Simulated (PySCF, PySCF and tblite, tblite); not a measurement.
**C₅H₁₀S₂: a path driven as ring inversion, and NMR exchange**

Aim: the barrier and rate of ring inversion in C₅H₁₀S₂ (`S[C@@H]1CCC[C@@H]1S`), and what it does to NMR lines.

Computed with tblite 0.8.0 (tight binding) and PySCF 2.14.0 (DFT, with response routines of our own); each step states its level. Atoms count from 0 throughout.

### Step 1. The starting structure

17 atoms, charge 0, multiplicity 1; geometry from: force field or distance geometry start.

Bonds of the start (Å): C1–C2 1.51, C1–C5 1.55, C1–H8 1.09, C2–C3 1.52, C2–H10 1.11, C2–H9 1.10, C3–C4 1.54, C3–H11 1.10, C3–H12 1.10, C4–C5 1.54, C4–H13 1.09, C4–H14 1.09, C5–H15 1.09, C5–S6 1.82, S0–C1 1.85, S0–H7 1.35, S6–H16 1.35.

### Step 2. GFN2-xTB relaxation, start minimum

The job: settings as JSON, then the geometry in Å.

```
{"job": {"xc": "GFN2-xTB", "basis": "xTB", "kind": "relax"}, "charge": 0, "multiplicity": 1}
S      2.002300     1.205700    -0.153300
C      0.687800     0.190900    -0.961600
C     -0.632900     0.931400    -0.934500
C     -1.297500     0.595700     0.393500
C     -0.586400    -0.666600     0.930100
C      0.314300    -1.117600    -0.228300
S      1.691800    -2.165100     0.330900
H      1.366700     1.418400     1.016000
H      1.025000    -0.014400    -1.976700
H     -0.560400     2.014500    -1.088200
H     -1.279600     0.547200    -1.748200
H     -2.374400     0.411800     0.276800
H     -1.186800     1.412100     1.126800
H     -1.300300    -1.443300     1.199400
H     -0.017300    -0.399900     1.825400
H     -0.284900    -1.731300    -0.895200
H      2.425500    -1.177500     0.877100
```

Launch:

```console
$ OMP_NUM_THREADS=1 python ens_run.py task.json out
```

The driver reads the study from task.json and runs its stages one after another.

Log:

```text
step      E/eV     max force
  0    -606.82335    1.157
  1    -606.86134    0.321
  2    -606.87603    0.306
  3    -606.88994    0.221
  4    -606.89600    0.191
  5    -606.89926    0.107
  6    -606.90053    0.091
  7    -606.90139    0.068
  8    -606.90203    0.052
  9    -606.90249    0.041
 10    -606.90275    0.044
 11    -606.90295    0.046
 12    -606.90316    0.037
 13    -606.90341    0.040
 14    -606.90368    0.039
 15    -606.90393    0.041
 16    -606.90418    0.047
 17    -606.90440    0.037
 18    -606.90458    0.028
 19    -606.90471    0.027
 20    -606.90483    0.028
 21    -606.90496    0.031
 22    -606.90510    0.031
 23    -606.90521    0.023
 24    -606.90529    0.020
 25    -606.90535    0.019
 26    -606.90542    0.020
 27    -606.90548    0.018
 28    -606.90554    0.018
 29    -606.90560    0.021
 30    -606.90567    0.028
 31    -606.90573    0.023
 32    -606.90579    0.021
 33    -606.90584    0.025
 34    -606.90590    0.024
 35    -606.90597    0.029
 36    -606.90602    0.018
 37    -606.90606    0.015
 38    -606.90609    0.019
 39    -606.90612    0.020
 40    -606.90615    0.017
 41    -606.90616    0.007
 42    -606.90617    0.005
 43    -606.90617    0.005
 44    -606.90618    0.008
 45    -606.90618    0.007
 46    -606.90619    0.005
 47    -606.90619    0.004
 48    -606.90620    0.005
 49    -606.90620    0.004
 50    -606.90620    0.005
 51    -606.90621    0.006
 52    -606.90622    0.007
 53    -606.90622    0.009
 54    -606.90623    0.006
 55    -606.90624    0.006
 56    -606.90624    0.007
 57    -606.90625    0.007
 58    -606.90626    0.008
 59    -606.90628    0.010
 60    -606.90630    0.011
 61    -606.90632    0.011
 62    -606.90634    0.009
 63    -606.90636    0.008
 64    -606.90637    0.007
 65    -606.90638    0.007
 66    -606.90639    0.008
 67    -606.90640    0.008
 68    -606.90640    0.006
 69    -606.90641    0.005
 70    -606.90641    0.006
 71    -606.90642    0.006
 72    -606.90642    0.005
 73    -606.90642    0.004
 74    -606.90643    0.004
 75    -606.90643    0.005
 76    -606.90643    0.005
 77    -606.90644    0.003
 78    -606.90644    0.003
```

The energy fell by 0.083 eV, and the atoms moved 0.06 Å (root mean square).

### Step 3. Relaxed scan, ring torsion 1 driven

The job: settings as JSON, then the geometry in Å.

```
{"job": {"xc": "GFN2-xTB", "basis": "xTB", "coordinate": [["t", [1, 2, 3, 4], 1.0]], "kind": "drive"}, "charge": 0, "multiplicity": 1}
S      1.999905     1.139042    -0.113512
C      0.673000     0.175319    -0.932884
C     -0.647815     0.938919    -0.936884
C     -1.325063     0.592123     0.403504
C     -0.591904    -0.646195     0.950934
C      0.299261    -1.113917    -0.200668
S      1.687819    -2.176901     0.303177
H      1.297898     1.449928     0.973411
H      1.071046    -0.012944    -1.930147
H     -0.496284     2.010153    -1.061185
H     -1.255464     0.586235    -1.771858
H     -2.382857     0.385082     0.250485
H     -1.253667     1.424376     1.103851
H     -1.277037    -1.431896     1.262905
H      0.028053    -0.389137     1.811846
H     -0.275924    -1.738777    -0.889811
H      2.442037    -1.179378     0.766924
```

Log:

```text
point  coordinate     E/eV
  0     -8.000     -606.90402
  1     -0.100     -606.89913
  2      7.700     -606.89182
  3     15.600     -606.88117
```

The highest point is number 3, 0.5 kcal/mol above the first.

### Step 4. Relaxed scan, ring torsion 4 driven

The job: settings as JSON, then the geometry in Å.

```
{"job": {"xc": "GFN2-xTB", "basis": "xTB", "coordinate": [["t", [4, 5, 1, 2], 1.0]], "kind": "drive"}, "charge": 0, "multiplicity": 1}
S      2.002461     1.134093    -0.120902
C      0.669967     0.174510    -0.936281
C     -0.648333     0.942743    -0.935765
C     -1.329267     0.589209     0.401343
C     -0.590251    -0.644507     0.950604
C      0.295767    -1.114384    -0.203586
S      1.683071    -2.180148     0.297365
H      1.298861     1.462360     0.959840
H      1.063946    -0.014534    -1.934960
H     -0.492108     2.014289    -1.052065
H     -1.256135     0.599190    -1.774375
H     -2.384667     0.373981     0.242662
H     -1.268168     1.420742     1.103480
H     -1.271561    -1.430387     1.270252
H      0.034307    -0.381692     1.806491
H     -0.282455    -1.738218    -0.891077
H      2.438348    -1.184116     0.762248
```

Log:

```text
point  coordinate     E/eV
  0    -29.000     -606.84000
  1    -14.200     -606.81076
  2      0.000     -606.80332
  3     14.100     -606.81578
  4     28.400     -606.86165
  5     41.700     -606.90476
```

The highest point is number 2, 0.8 kcal/mol above the first.

### Step 5. Nudged elastic band, leg 1

The job: settings as JSON, then the geometry in Å.

```
{"job": {"xc": "GFN2-xTB", "basis": "xTB", "kind": "neb"}, "charge": 0, "multiplicity": 1}
S      1.999905     1.139042    -0.113512
C      0.673000     0.175319    -0.932884
C     -0.647815     0.938919    -0.936884
C     -1.325063     0.592123     0.403504
C     -0.591904    -0.646195     0.950934
C      0.299261    -1.113917    -0.200668
S      1.687819    -2.176901     0.303177
H      1.297898     1.449928     0.973411
H      1.071046    -0.012944    -1.930147
H     -0.496284     2.010153    -1.061185
H     -1.255464     0.586235    -1.771858
H     -2.382857     0.385082     0.250485
H     -1.253667     1.424376     1.103851
H     -1.277037    -1.431896     1.262905
H      0.028053    -0.389137     1.811846
H     -0.275924    -1.738777    -0.889811
H      2.442037    -1.179378     0.766924
```

Log:

```text
image   E - E0 / eV
  0       0.0000
  1       0.0115
  2       0.0442
  3       0.0875
  4       0.1027
  5       0.0602
  6      -0.0000
```

The highest point is number 4, 2.4 kcal/mol above the first.

### Step 6. Saddle search, leg 1

The job: settings as JSON, then the geometry in Å.

```
{"job": {"xc": "GFN2-xTB", "basis": "xTB", "kind": "saddle"}, "charge": 0, "multiplicity": 1}
S      2.093749     1.083363    -0.989421
C      0.542482     0.120213    -1.092219
C     -0.683498     0.978819    -0.753449
C     -1.072848     0.552856     0.658757
C     -0.844480    -0.954903     0.623678
C      0.454854    -1.123419    -0.171743
S      1.885862    -1.403413     0.933549
H      1.895815     1.557194     0.240087
H      0.536790    -0.190163    -2.138491
H     -0.467460     2.042898    -0.835089
H     -1.494551     0.741796    -1.444265
H     -2.100191     0.813706     0.904272
H     -0.415838     1.021880     1.394929
H     -1.663436    -1.437163     0.086853
H     -0.774847    -1.402009     1.614042
H      0.447683    -2.035682    -0.770494
H      1.659914    -0.365974     1.739004
```

Log:

```text
step      E/eV     max force
  0    -606.80378   0.0042
lowest wavenumbers (cm-1): -37.9 177.9 186.2 199.3 295.8 314.0
```

Point group Cs; 1 imaginary mode, 38i cm⁻¹, carried by S0, S6, C2, C4. Steps downhill from it reached both ends.

### Step 7. Shieldings, start: PBE0/pcSseg-1

The job: settings as JSON, then the geometry in Å.

```
{"job": {"kind": "nmr", "xc": "PBE0", "basis": "pcSseg-1", "pop": false}, "charge": 0, "multiplicity": 1}
S      1.999905     1.139042    -0.113512
C      0.673000     0.175319    -0.932884
C     -0.647815     0.938919    -0.936884
C     -1.325063     0.592123     0.403504
C     -0.591904    -0.646195     0.950934
C      0.299261    -1.113917    -0.200668
S      1.687819    -2.176901     0.303177
H      1.297898     1.449928     0.973411
H      1.071046    -0.012944    -1.930147
H     -0.496284     2.010153    -1.061185
H     -1.255464     0.586235    -1.771858
H     -2.382857     0.385082     0.250485
H     -1.253667     1.424376     1.103851
H     -1.277037    -1.431896     1.262905
H      0.028053    -0.389137     1.811846
H     -0.275924    -1.738777    -0.889811
H      2.442037    -1.179378     0.766924
```

Log:

```text
coarse grid: 14880 points
cycle   1  E = -992.2751249895  dE =  8.147e-01  |g| = 3.245e-01  |ddm| = 3.767e+00
cycle   2  E = -992.2827211763  dE = -7.596e-03  |g| = 3.103e-01  |ddm| = 7.195e-01
cycle   3  E = -992.3071877598  dE = -2.447e-02  |g| = 4.539e-02  |ddm| = 3.144e-01
cycle   4  E = -992.3075916227  dE = -4.039e-04  |g| = 2.172e-02  |ddm| = 8.734e-02
cycle   5  E = -992.3077022019  dE = -1.106e-04  |g| = 5.492e-03  |ddm| = 3.240e-02
cycle   6  E = -992.3077076427  dE = -5.441e-06  |g| = 2.542e-03  |ddm| = 7.315e-03
final grid: 133256 points
cycle   7  E = -992.3561951000  dE = -5.726e-05  |g| = 8.357e-03  |ddm| = 4.147e-02
cycle   8  E = -992.3561835457  dE =  1.155e-05  |g| = 1.073e-02  |ddm| = 1.819e-02
cycle   9  E = -992.3562118499  dE = -2.830e-05  |g| = 1.107e-03  |ddm| = 1.169e-02
cycle  10  E = -992.3562121241  dE = -2.742e-07  |g| = 3.753e-04  |ddm| = 1.823e-03
cycle  11  E = -992.3562121586  dE = -3.452e-08  |g| = 7.073e-05  |ddm| = 4.280e-04
cycle  12  E = -992.3562121597  dE = -1.111e-09  |g| = 1.788e-05  |ddm| = 9.434e-05
cycle  13  E = -992.3562121598  dE = -7.890e-11  |g| = 2.203e-06  |ddm| = 2.781e-05
converged SCF energy = -992.3562121598

GIAO shielding tensors (ppm)
atom      isotropic    diamagn.    paramagn.     s11        s22        s33       span
  0 S      596.295    1056.474    -460.179    422.526    581.775    784.584    362.058
  1 C      130.022     249.084    -119.063    110.216    128.921    150.928     40.712
  2 C      148.880     247.391     -98.511    123.893    145.318    177.429     53.536
  3 C      164.663     247.171     -82.508    132.968    175.309    185.713     52.745
  4 C      150.171     247.421     -97.250    112.157    152.479    185.878     73.720
  5 C      137.001     248.039    -111.038    104.875    145.622    160.507     55.632
  6 S      576.972    1054.886    -477.914    447.724    499.955    783.238    335.514
  7 H       30.426      30.824      -0.397     22.724     30.185     38.370     15.645
  8 H       28.800      31.466      -2.666     24.371     26.279     35.751     11.379
  9 H       29.570      30.259      -0.689     24.647     27.910     36.153     11.507
 10 H       29.537      30.524      -0.987     24.391     26.967     37.253     12.862
 11 H       29.949      29.621       0.329     24.451     27.377     38.019     13.568
 12 H       29.896      30.103      -0.207     26.076     26.697     36.915     10.840
 13 H       29.579      30.121      -0.542     24.597     28.253     35.887     11.290
 14 H       30.273      31.080      -0.808     26.844     29.536     34.438      7.594
 15 H       28.876      31.482      -2.605     24.237     27.605     34.788     10.550
 16 H       28.155      29.234      -1.079     19.456     29.800     35.209     15.754
```

It took 27 s on 1 thread of Arm Neoverse V2, shared host; peak memory 0.78 GiB.

This run: HOMO -6.66 eV, LUMO 0.32 eV; dipole 2.68 D.

### Step 8. Shieldings, saddle of leg 1: PBE0/pcSseg-1

The job: settings as JSON, then the geometry in Å.

```
{"job": {"kind": "nmr", "xc": "PBE0", "basis": "pcSseg-1", "pop": false}, "charge": 0, "multiplicity": 1}
S      2.093749     1.083363    -0.989421
C      0.542482     0.120213    -1.092219
C     -0.683498     0.978819    -0.753449
C     -1.072848     0.552856     0.658757
C     -0.844480    -0.954903     0.623678
C      0.454854    -1.123419    -0.171743
S      1.885862    -1.403413     0.933549
H      1.895815     1.557194     0.240087
H      0.536790    -0.190163    -2.138491
H     -0.467460     2.042898    -0.835089
H     -1.494551     0.741796    -1.444265
H     -2.100191     0.813706     0.904272
H     -0.415838     1.021880     1.394929
H     -1.663436    -1.437163     0.086853
H     -0.774847    -1.402009     1.614042
H      0.447683    -2.035682    -0.770494
H      1.659914    -0.365974     1.739004
```

Log:

```text
coarse grid: 14880 points
cycle   1  E = -992.2597687146  dE =  8.185e-01  |g| = 3.422e-01  |ddm| = 3.757e+00
cycle   2  E = -992.2673426470  dE = -7.574e-03  |g| = 3.340e-01  |ddm| = 8.090e-01
cycle   3  E = -992.2964895240  dE = -2.915e-02  |g| = 3.912e-02  |ddm| = 3.539e-01
cycle   4  E = -992.2967647151  dE = -2.752e-04  |g| = 1.946e-02  |ddm| = 7.290e-02
cycle   5  E = -992.2968579582  dE = -9.324e-05  |g| = 4.687e-03  |ddm| = 2.957e-02
cycle   6  E = -992.2968619251  dE = -3.967e-06  |g| = 2.067e-03  |ddm| = 5.982e-03
final grid: 133256 points
cycle   7  E = -992.3460151217  dE = -5.514e-05  |g| = 7.588e-03  |ddm| = 3.975e-02
cycle   8  E = -992.3460048045  dE =  1.032e-05  |g| = 9.873e-03  |ddm| = 1.633e-02
cycle   9  E = -992.3460289306  dE = -2.413e-05  |g| = 1.040e-03  |ddm| = 1.069e-02
cycle  10  E = -992.3460291679  dE = -2.373e-07  |g| = 3.685e-04  |ddm| = 1.680e-03
cycle  11  E = -992.3460292016  dE = -3.367e-08  |g| = 5.761e-05  |ddm| = 4.277e-04
cycle  12  E = -992.3460292023  dE = -7.317e-10  |g| = 1.491e-05  |ddm| = 7.994e-05
converged SCF energy = -992.3460292023

GIAO shielding tensors (ppm)
atom      isotropic    diamagn.    paramagn.     s11        s22        s33       span
  0 S      478.502    1054.845    -576.343    260.826    510.713    663.965    403.139
  1 C      136.469     247.593    -111.124    100.982    150.131    158.293     57.311
  2 C      142.347     246.907    -104.560    107.159    152.721    167.161     60.002
  3 C      163.578     247.118     -83.540    141.111    170.214    179.410     38.299
  4 C      142.585     247.041    -104.456    109.063    152.405    166.286     57.223
  5 C      135.751     247.749    -111.998    100.753    148.835    157.665     56.912
  6 S      485.088    1055.002    -569.914    261.737    512.070    681.455    419.718
  7 H       30.065      29.946       0.119     24.229     29.267     36.698     12.469
  8 H       28.314      30.823      -2.509     24.074     25.958     34.909     10.836
  9 H       29.780      30.312      -0.532     24.269     29.233     35.838     11.569
 10 H       29.498      30.454      -0.956     24.659     27.179     36.657     11.998
 11 H       30.278      29.645       0.633     25.514     26.740     38.580     13.066
 12 H       30.215      30.830      -0.614     26.932     28.501     35.212      8.281
 13 H       29.549      30.509      -0.960     24.766     27.113     36.768     12.002
 14 H       29.723      30.317      -0.594     24.175     29.019     35.976     11.801
 15 H       28.307      30.853      -2.547     23.891     26.073     34.957     11.066
 16 H       30.096      30.073       0.023     24.221     29.331     36.737     12.516
```

Run time: 31 s. Hardware: 1 thread of Arm Neoverse V2, shared host; peak memory 0.79 GiB.

In short: HOMO -6.25 eV, LUMO 0.16 eV; dipole 2.85 D.

The fields below are evaluated on a grid from the run's orbitals.

Frontier orbitals at PBE0/pcSseg-1, with the share of their density that lies nearest to each atom:

| orbital | energy (eV) | lies on |
| --- | --- | --- |
| HOMO | -6.25 | S0, S6 about 41 % each |
| LUMO | 0.16 | S0, S6 about 17 % each; H7, H16 about 17 % each; H12 10 % |

ELF in a plane through or near 5 of the atoms.

Ten even steps from ' ' (0.00) to '@' (0.99):
```
                                                        
                    ..                                  
            ..--++**####++::                            
          ..==**%%@@@@@@##==      ..                    
        --++%%%%@@@@@@@@%%==  ..%%@@%%==                
      ..++##@@@@::----%%##::  ++@@@@@@##..              
      ::##%%@@@@::##..==++..::##@@@@%%++                
        ==##@@@@##==++##++==++**==++++--                
            ..::==----====++**++--==++::                
      ..::----::    ..::--::::++@@@@++::                
    ==##@@@@@@%%**++====--::::==**++==++**++::          
    ++##@@@@==....++##++++****##@@##====++++::          
    --**%%@@..##----++--==**::::==++..                  
    ::++%%@@##==##%%==  ::####++++==..                  
    ..::**%%@@@@@@@@--  ==@@@@@@**::                    
      ..==**%%%%%%##..  --%%@@@@++..                    
          ..==++==--      ::++==..                      
                                                        
                                                        
                                                        
```
The map spans 9.8 Å across and 9.6 Å up, centred on the molecule. Atoms in the plane (x, y in Å): S0 (-2.3, -1.1), C2 (0.5, -1.3), C4 (1.0, 1.0), S6 (-1.6, 1.9), H14 (1.1, 1.9).

On the surface of density 0.002 e/bohr³ the electrostatic potential runs from -1.40 V near S0 to 1.35 V near H16.

### Step 9. Barriers, rates and exchange

The job: settings as JSON, then the geometry in Å.

```
{"job": {"smiles": "S[C@@H]1CCC[C@@H]1S", "charge": 0, "mult": 1, "motion": "ring", "what": "5-membered ring", "atoms": [1, 2, 3, 4, 5], "ring": [1, 2, 3, 4, 5], "study": "path", "level": {"kind": "nmr", "xc": "PBE0", "basis": "pcSseg-1"}, "fields": [60, 80, 900], "first": 5, "seed": 464, "kind": "path"}, "charge": 0, "multiplicity": 1}
S      1.999905     1.139042    -0.113512
C      0.673000     0.175319    -0.932884
C     -0.647815     0.938919    -0.936884
C     -1.325063     0.592123     0.403504
C     -0.591904    -0.646195     0.950934
C      0.299261    -1.113917    -0.200668
S      1.687819    -2.176901     0.303177
H      1.297898     1.449928     0.973411
H      1.071046    -0.012944    -1.930147
H     -0.496284     2.010153    -1.061185
H     -1.255464     0.586235    -1.771858
H     -2.382857     0.385082     0.250485
H     -1.253667     1.424376     1.103851
H     -1.277037    -1.431896     1.262905
H      0.028053    -0.389137     1.811846
H     -0.275924    -1.738777    -0.889811
H      2.442037    -1.179378     0.766924
```

Log:

```text
stationary points (kcal/mol above the start)
  n  kind          group   xTB      DFT    lowest mode
  0  minimum      C1       0.00     0.00      76.7
  1  saddle       Cs       2.37     6.39     -37.9
  2  minimum      C1      -0.00     0.00      76.5

GFN2-xTB energies: T/K, barrier G, reaction G (kcal/mol), k forward, k back (1/s)
 150.00     2.62    -0.00   4.74e+08   4.66e+08
 200.00     2.77    -0.01    3.9e+09   3.84e+09
 250.00     2.94    -0.01   1.41e+10   1.38e+10
 298.15     3.11    -0.01   3.26e+10   3.21e+10
 350.00     3.31    -0.01   6.28e+10   6.18e+10
 400.00     3.50    -0.01   1.02e+11      1e+11
 500.00     3.91    -0.02   2.03e+11      2e+11

PBE0/pcSseg-1 + D3(BJ) energies: T/K, barrier G, reaction G (kcal/mol), k forward, k back (1/s)
 150.00     6.64    -0.00        658        647
 200.00     6.79    -0.01   1.58e+05   1.55e+05
 250.00     6.96    -0.01    4.3e+06   4.23e+06
 298.15     7.13    -0.01   3.68e+07   3.62e+07
 350.00     7.33    -0.01   1.94e+08   1.91e+08
 400.00     7.52    -0.01   6.46e+08   6.36e+08
 500.00     7.93    -0.02   3.54e+09   3.49e+09
```

Barriers by level (kcal/mol; entropies in cal/(mol K)). Zero-point and thermal terms come from xTB in every row. ΔG‡ leaves symmetry out; the rate counts one path; effective ΔG‡, where given, is the barrier that would give that rate by Eyring's equation alone:

| level | ΔE‡ | with zero-point | ΔH‡ | ΔS‡ | ΔG‡ (298 K) | ΔE of reaction | k at 298 K (1/s) | effective ΔG‡ |
| --- | --- | --- | --- | --- | --- | --- | --- | --- |
| GFN2-xTB | 2.37 | 2.36 | 1.73 | -4.6 | 3.11 | 0.00 | 3.3e+10 | 3.11 |
| PBE0/pcSseg-1 + D3(BJ) | 6.39 | 6.38 | 5.75 | -4.6 | 7.13 | 0.00 | 3.7e+07 | 7.13 |

Sites that the driver pairs across this motion, and where their lines would merge (no couplings; faster rotations or exchange between molecules can average them sooner):

| nucleus | sites: shielding (ppm) | proton frequency (MHz) | spread (Hz) | coalescence (K) | lines at 298 K |
| --- | --- | --- | --- | --- | --- |
| 1H | H7: 30.43; H16: 28.16 | 900 | 2044 | 164 | 1 |
| 13C | C1: 130.0; C5: 137.0 | 900 | 1580 | 162 | 1 |
| 1H | H9: 29.57; H14: 30.27 | 900 | 633 | 155 | 1 |
| 13C | C2: 148.9; C4: 150.2 | 900 | 292 | 150 | 1 |
| 1H | H8: 28.80; H15: 28.88 | 900 | 68 | 140 | 1 |
| 1H | H10: 29.54; H13: 29.58 | 900 | 38 | 137 | 1 |

(Part 1 of 2 ends here.)
